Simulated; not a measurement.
# ThCuSi (BaPtSb type): from the first guess to the electronic structure

Aim: bring ThCuSi (BaPtSb type) to zero pressure, then compute its bands, density of states and charges. The cell was built by placing the elements on the sites of a structure type; the runs don't test whether it is the stable form.

Program: an electronic-structure code. Level of theory: DFT LDA, scalar-relativistic, plane waves, PAW. These are calculated values, not measurements.

1 further run of the same task is left out (it didn't finish).

## Step 1: The starting structure

It takes space group P-6m2 (No. 187, hexagonal). Conventional cell: a = 4.118 Å, b = 4.118 Å, c = 4.435 Å, α = 90.00°, β = 90.00°, γ = 120.00°. Around Th (site symmetry -6m2) lie 6 Cu at 3.25 Å and 6 Si at 3.25 Å. Cu (site symmetry -6m2) is surrounded by 3 Si at 2.38 Å. Around Si (site symmetry -6m2) lie 3 Cu at 2.38 Å and 6 Th at 3.25 Å.

As a file:

```
CELL_PARAMETERS angstrom
4.11820 0.00000 0.00000
-2.05910 3.56647 0.00000
0.00000 0.00000 4.43513
ATOMIC_POSITIONS crystal
Th 0.00000 0.00000 0.00000
Cu 0.66667 0.33333 0.50000
Si 0.33333 0.66667 0.50000
```

## Step 2: At the starting volume (LDA, 6×6×4 mesh)

Input file input.yaml:

```yaml
crystal:
  lattice:
    - [4.1182014417, 0.0, 0.0]
    - [-2.0591007208, 3.5664670664, 0.0]
    - [0.0, 0.0, 4.4351258745]
  atoms:
    - { symbol: Th, position: [0.0, 0.0, 0.0] }
    - { symbol: Cu, position: [0.6666666667, 0.3333333333, 0.5] }
    - { symbol: Si, position: [0.3333333333, 0.6666666667, 0.5] }
basis:
  ecutwfc: 420
  ecutrho_ratio: 4
kpoints:
  mp_grid: { grid: [6, 6, 4] }
hamiltonian:
  xc: lda
scf:
  occupations: { method: gaussian, width: 0.05 }
output:
  forces: true
  stress: true
  eigenvalues: true
```

The log of the run, shortened:

```text
Warning: RAYON_NUM_THREADS=4 ignored (pool sized by the plan → 4); use --threads N
[...]
Pseudopotentials: kind: paw
Pseudopotential: Th, paw, valence charge 12, recommended cutoff 420 eV (normal), Th.paw
Pseudopotential: Cu, paw, valence charge 19, recommended cutoff 420 eV (normal), Cu.paw
Pseudopotential: Si, paw, valence charge 4, recommended cutoff 420 eV (normal), Si.paw
Functional definition: SPW92
[...]
Crystal: 3 atoms, lattice volume = 65.141 Å³
Basis set: ecut = 420 eV, 1263 PW (Γ)
Bands: 22, of which v1, the nominal top of the filled ones, is band 18 counted from 1 (17 counted from 0)
Symmetry: 12 space group operations
Space group: P-6m2 (ITA 187), of the structure as read, at distance tolerance 4.0e-5 Å
[...]
SCF iter   7: F=-20038.343591 eV  HF=-20038.343591 eV  |F-HF|=2.53e-8  |Δ(HF+E_count)|=   7.43e-8  Δρ=6.38e-6  dr2=2.87e-8  ethr=2.86e-10  ⟨swp⟩=5.3  Hψ=1987  notcnv=0
[...]
SCF converged after 7 iterations
Free energy (F): -20038.343591 eV
[...]
E sigma→0 (E₀):  -20038.341776 eV
Entropy (-TS):   -0.003629 eV (-1.210 meV/atom)
Fermi energy:    12.226865 eV
[...]
--- Forces (eV/Å), atoms counted from 1 ---
  atom   1  Th    -0.00000000     0.00000000    -0.00000000
  atom   2  Cu     0.00000000     0.00000000    -0.00000000
  atom   3  Si    -0.00000000     0.00000000    -0.00000000
[...]
--- Stress (GPa, compression-positive) ---
      -10.373947       0.000000      -0.000000
       -0.000000     -10.373947       0.000000
       -0.000000       0.000000     -14.980405
  P = ⅓ Tr σ = -11.9094 GPa (-119.094 kbar)
--- Band table (eV; the first three rows and the last of 21) ---
[... band rows left out ...]
[...]
```

Wall time 1.6 s (4 threads of an Arm CPU, shared host); peak memory 0.39 GiB.

In short: volume 21.714 Å³/atom, pressure -11.91 GPa, no gap.

## Step 3: Shape and atoms relaxed at this volume (LDA, 6×6×4 mesh)

input.yaml, as its differences from that of step 2:

```diff
@@ -22 +22,5 @@
   eigenvalues: true
+relax:
+  f_tol: 0.04
+  max_steps: 40
+  cell: { stress_tol: 0.4, fix: [volume] }
```

The log of the run:

```text
Warning: RAYON_NUM_THREADS=4 ignored (pool sized by the plan → 4); use --threads N
Engine: dft, aarch64-unknown-linux-gnu
Pseudopotentials: kind: paw
Pseudopotential: Th, paw, valence charge 12, recommended cutoff 420 eV (normal), Th.paw
Pseudopotential: Cu, paw, valence charge 19, recommended cutoff 420 eV (normal), Cu.paw
Pseudopotential: Si, paw, valence charge 4, recommended cutoff 420 eV (normal), Si.paw
Functional definition: SPW92
  exchange = slater_x
  correlation = pw_c
Crystal: 3 atoms, lattice volume = 65.141 Å³
Basis set: ecut = 420 eV, 1263 PW (Γ)
Bands: 22, of which v1, the nominal top of the filled ones, is band 18 counted from 1 (17 counted from 0)
Symmetry: 12 space group operations
Space group: P-6m2 (ITA 187), of the structure as read, at distance tolerance 4.0e-5 Å
k-points: 21 of 144 (time reversal used)
Non-local potential: Th, projectors of the file, l = 0: 3, l = 1: 2, l = 2: 2, l = 3: 3
Non-local potential: Cu, projectors of the file, l = 0: 3, l = 1: 2, l = 2: 3, l = 3: 1
Non-local potential: Si, projectors of the file, l = 0: 2, l = 1: 2, l = 2: 2
PAW form: soft (Blöchl's): semilocal exchange-correlation on the pseudo side does not see the compensation charge
PAW frozen core: Th, regenerated for the run's functional, and the local potential with it (the file was generated under x = pbe(κ = 0.804, μ = 0.2195149727645171), c = pbe(β = 0.06672455060314922))
PAW frozen core: Cu, regenerated for the run's functional, and the local potential with it (the file was generated under x = pbe(κ = 0.804, μ = 0.2195149727645171), c = pbe(β = 0.06672455060314922))
PAW frozen core: Si, regenerated for the run's functional, and the local potential with it (the file was generated under x = pbe(κ = 0.804, μ = 0.2195149727645171), c = pbe(β = 0.06672455060314922))
PAW one-centre angular grid: Th, 590 points (default); XC on 64 Gauss nodes
PAW one-centre angular grid: Cu, 590 points (default); XC on 64 Gauss nodes
PAW one-centre angular grid: Si, 110 points (default); XC on 64 Gauss nodes
Initial density: superposition of atomic densities (neutral atoms: chi_scale 0, normalization atom), corrected by the library's trained network
Initial wavefunctions: pseudopotential atomic-orbital guess
Functional: x = slater, c = lda
SCF iter   1: F=—  HF=-20038.347667 eV  |F-HF|=—  |Δ(HF+E_count)|=         —  Δρ=7.96e-3  dr2=1.76e-2  ethr=1.77e-3  ⟨swp⟩=5.4  Hψ=1853  notcnv=0
preconditioner: auto → Kerker (q_TF=auto, 2.460 Å⁻¹)  [metal: Δε(μ)=0.043 eV  Ē_g=8.144 eV  σ=0.050 eV  W_gap=0.45  n_scr=20 (ndim 8)  ℏωp=23.0 eV  f_vac=0.000  D(μ)=2.94/eV (n_scr^D=22)]
SCF iter   2: F=—  HF=-20038.349919 eV  |F-HF|=—  |Δ(HF+E_count)|=   2.25e-3  Δρ=7.76e-3  dr2=3.50e-2  ethr=5.02e-5  ⟨swp⟩=2.1  Hψ=1086  notcnv=0  defer=8
preconditioner: auto → Resta (q_TF=auto, 2.460 Å⁻¹)  ε∞=8.8  [insulator: Δε(μ)=0.051 eV  Ē_g=8.226 eV  σ=0.050 eV  W_gap=0.53  n_scr=20 (ndim 8)  ℏωp=23.0 eV  f_vac=0.000  D(μ)=2.86/eV (n_scr^D=20)  ε∞_Penn≈8.8]
SCF iter   3: F=—  HF=-20038.344223 eV  |F-HF|=—  |Δ(HF+E_count)|=   5.70e-3  Δρ=2.66e-3  dr2=2.29e-3  ethr=5.02e-5  ⟨swp⟩=2.0  Hψ=694  notcnv=0  defer=8
SCF iter   4: F=—  HF=-20038.343618 eV  |F-HF|=—  |Δ(HF+E_count)|=   6.05e-4  Δρ=6.32e-4  dr2=1.69e-4  ethr=6.54e-6  ⟨swp⟩=2.0  Hψ=704  notcnv=0  defer=8
SCF iter   5: F=—  HF=-20038.343603 eV  |F-HF|=—  |Δ(HF+E_count)|=   1.54e-5  Δρ=2.16e-4  dr2=1.79e-5  ethr=4.84e-7  ⟨swp⟩=1.4  Hψ=476  notcnv=0  defer=8
SCF iter   6: F=—  HF=-20038.343591 eV  |F-HF|=—  |Δ(HF+E_count)|=   1.16e-5  Δρ=5.49e-5  dr2=1.37e-6  ethr=5.10e-8  ⟨swp⟩=2.0  Hψ=627  notcnv=0  defer=8
SCF iter   7: F=-20038.343591 eV  HF=-20038.343591 eV  |F-HF|=2.53e-8  |Δ(HF+E_count)|=   7.43e-8  Δρ=6.38e-6  dr2=2.87e-8  ethr=2.86e-10  ⟨swp⟩=5.3  Hψ=1987  notcnv=0
SCF 1 converged in 7 iterations: F = -20038.343591 eV  dr2 = 2.87e-8
relax step   1: F+E_penalty+E_count = -20038.34359090 eV  Δ(F+E_penalty+E_count) = +0.000e0 eV  max|allowed force component| = 1.665e-16 eV/Å  Δτ_max = 0.0000 Å  P = -11.909 GPa  Ω = 65.141 Å³  fix = [volume]  reactions: volume -11.909 GPa  (7 SCF iters, dr2 threshold 1.00e-7 eV, accepted)
[... 12 lines left out ...]
relax step   2: F+E_penalty+E_count = -20038.37056398 eV  Δ(F+E_penalty+E_count) = -2.697e-2 eV  max|allowed force component| = 2.344e-16 eV/Å  Δτ_max = 0.0000 Å  P = -12.249 GPa  Ω = 65.141 Å³  energy of the carried Pulay correction = -2.780e-5 eV  fix = [volume]  reactions: volume -12.249 GPa  (6 SCF iters, dr2 threshold 3.00e-7 eV, accepted)
[... 10 lines left out ...]
relax step   3: F+E_penalty+E_count = -20038.37201775 eV  Δ(F+E_penalty+E_count) = -1.454e-3 eV  max|allowed force component| = 9.714e-17 eV/Å  Δτ_max = 0.0000 Å  P = -12.342 GPa  Ω = 65.141 Å³  energy of the carried Pulay correction = -3.636e-5 eV  fix = [volume]  reactions: volume -12.342 GPa  (6 SCF iters, dr2 threshold 3.00e-7 eV, accepted)
[... 9 lines left out ...]
relax step   4: F+E_penalty+E_count = -20038.37212852 eV  Δ(F+E_penalty+E_count) = -1.108e-4 eV  max|allowed force component| = 8.943e-17 eV/Å  Δτ_max = 0.0000 Å  P = -12.337 GPa  Ω = 65.141 Å³  fix = [volume]  reactions: volume -12.337 GPa  stress off target by 1.40e-1 GPa on what of the cell is left free  SCF on the basis re-selected at this cell (its energy is not comparable with the rows above)  (5 SCF iters)
basis re-selected at this cell: Δ(F+E_penalty+E_count) = -1.108e-4 eV, ΔP = +0.005 GPa vs the last step (what re-selecting the basis moved, of the pressure what is left beyond the Pulay correction that the steps carried, after the strain that the cell walked since its last selection, with what the two solves' SCF thresholds leave and, on support functions, any second-order correction that the steps lacked; it is no measure of the basis error at this ecutwfc). This SCF's stress stands 1.40e-1 GPa from its target on what of the cell is left free (relax.cell.stress_tol is 4.00e-1 GPa) and its largest allowed force component is 8.94e-17 eV/Å (relax.f_tol is 4.00e-2 eV/Å): within both
SCF converged after 5 iterations
Free energy (F): -20038.372129 eV
Harris-Foulkes:  -20038.372129 eV  (|F-HF|=1.42e-9)
Internal energy: -20038.367480 eV  (E = F + TS)
E sigma→0 (E₀):  -20038.369804 eV
Entropy (-TS):   -0.004649 eV (-1.550 meV/atom)
Fermi energy:    12.296160 eV
--- Per-component energies (eV) ---
  E_band       = -459.008081
  E_kinetic    = 561.318397
  E_local      = -6090.935973  (includes V_loc(G=0)·N_el)
  E_nonlocal   = 574.594809
  E_hartree    = 2666.032143
  E_xc         = -529.775161
  E_vxc        = -341.004233  (∫ρ·V_xc dr)
  E_paw        = -13764.015955  (= ΣΔE_a)
  E_vpaw       = -495.041567  (= ΣTr[D̂ρ^β])
  E_aug_tail   = 0.000234  (compensation charges beyond the density's cutoff)
  E_ewald      = -3456.360843
  E_core_change = 0.774870  (= ΣΔE_core)
  E_smearing   = -0.004649  (= −TS)
  E_closure    = 0.000000  (closes the sum)
  Σ components = -20038.372129   (vs F -20038.372129, Δ=0.00e0)
--- Forces (eV/Å), atoms counted from 1 ---
  atom   1  Th    -0.00000000    -0.00000000     0.00000000
  atom   2  Cu     0.00000000     0.00000000     0.00000000
  atom   3  Si    -0.00000000    -0.00000000    -0.00000000
  max |Σ_I F_I| component: 6.48e-17 eV/Å
--- Stress (GPa, compression-positive) ---
      -12.406784      -0.000000       0.000000
       -0.000000     -12.406784      -0.000000
        0.000000      -0.000000     -12.196114
  P = ⅓ Tr σ = -12.3366 GPa (-123.366 kbar)
--- Band table (eV; the first three rows and the last of 21) ---
  k-point 0: bands = ["-99.8448", "-57.6651", "-57.6651", "-57.6019", "-27.4836", "-5.1734", "-4.9837", "-4.9837", "3.1916", "8.4917", "8.4917", "8.7086", "9.1356", "9.1356", "11.7808", "11.8640", "11.8640", "11.9604", "13.0539", "14.0215", "14.0215", "14.2539"]
  k-point 1: bands = ["-99.8448", "-57.6651", "-57.6651", "-57.6019", "-27.4798", "-5.3715", "-4.9686", "-4.9686", "3.8715", "8.4273", "8.4273", "8.6732", "9.1143", "9.1143", "10.0817", "12.1870", "12.1870", "12.9261", "13.2837", "13.7682", "13.7682", "14.1529"]
  k-point 2: bands = ["-99.8448", "-57.6651", "-57.6651", "-57.6019", "-27.4759", "-5.5550", "-4.9534", "-4.9534", "4.7722", "8.0391", "8.3757", "8.3757", "9.0702", "9.0702", "9.4011", "12.6801", "12.6801", "13.3305", "13.5475", "13.5475", "13.8150", "13.8150"]
  k-point 20: bands = ["-99.8448", "-57.6652", "-57.6652", "-57.6019", "-27.4548", "-5.3747", "-5.3005", "-5.2788", "4.9594", "7.4585", "9.0135", "9.0162", "9.0177", "9.3467", "9.3746", "10.9374", "11.0882", "12.3500", "13.8439", "14.1503", "14.2826", "14.4463"]
--- Relaxed structure (3 steps of the walk, 3 accepted, 1 SCFs on fresh bases) ---
  F+E_penalty+E_count = -20038.37212852 eV   max|allowed force component| = 8.943e-17 eV/Å   (the final SCF, on the basis selected at the relaxed cell)
  cell:  # Å, volume = 65.1406 Å³
    - [4.187294087236606, -2.9351818003453347e-11, -1.2574913264277111e-18]
    - [-2.0936470435928833, 3.6263030526779496, 6.287456632062234e-19]
    - [-1.3542640877973869e-18, 2.12289827580664e-33, 4.289969406160672]
  atoms:
    - { symbol: Th, position: [1.2940445879080877e-34, 2.6400517180096215e-34, -1.2182976555756852e-34] }
    - { symbol: Cu, position: [0.6666666666666666, 0.3333333333333333, 0.49999999999999994] }
    - { symbol: Si, position: [0.3333333333333333, 0.6666666666666665, 0.49999999999999994] }
```

Wall time 7.2 s (4 threads of an Arm CPU, shared host); peak memory 0.42 GiB.

The steps of the relaxation:

| step | energy from step 1 (meV/atom) | largest force component (eV/Å) | pressure (GPa) | volume (Å³/atom) |
| --- | --- | --- | --- | --- |
| 1 | 0.0 | 0.000 | -11.91 | 21.714 |
| 2 | -9.0 | 0.000 | -12.25 | 21.714 |
| 3 | -9.5 | 0.000 | -12.34 | 21.714 |
| 4 | -9.5 | 0.000 | -12.34 | 21.714 |

Step 1 is the start. Step 4 repeats the geometry before it on a plane-wave basis chosen anew for the final cell, which leaves the energy as it was. The run keeps the 12 symmetry operations that it found, so it can't reach a distortion that breaks them.

Read off: volume 21.714 Å³/atom, pressure -12.34 GPa, metallic.

[end of part 1 of 3]
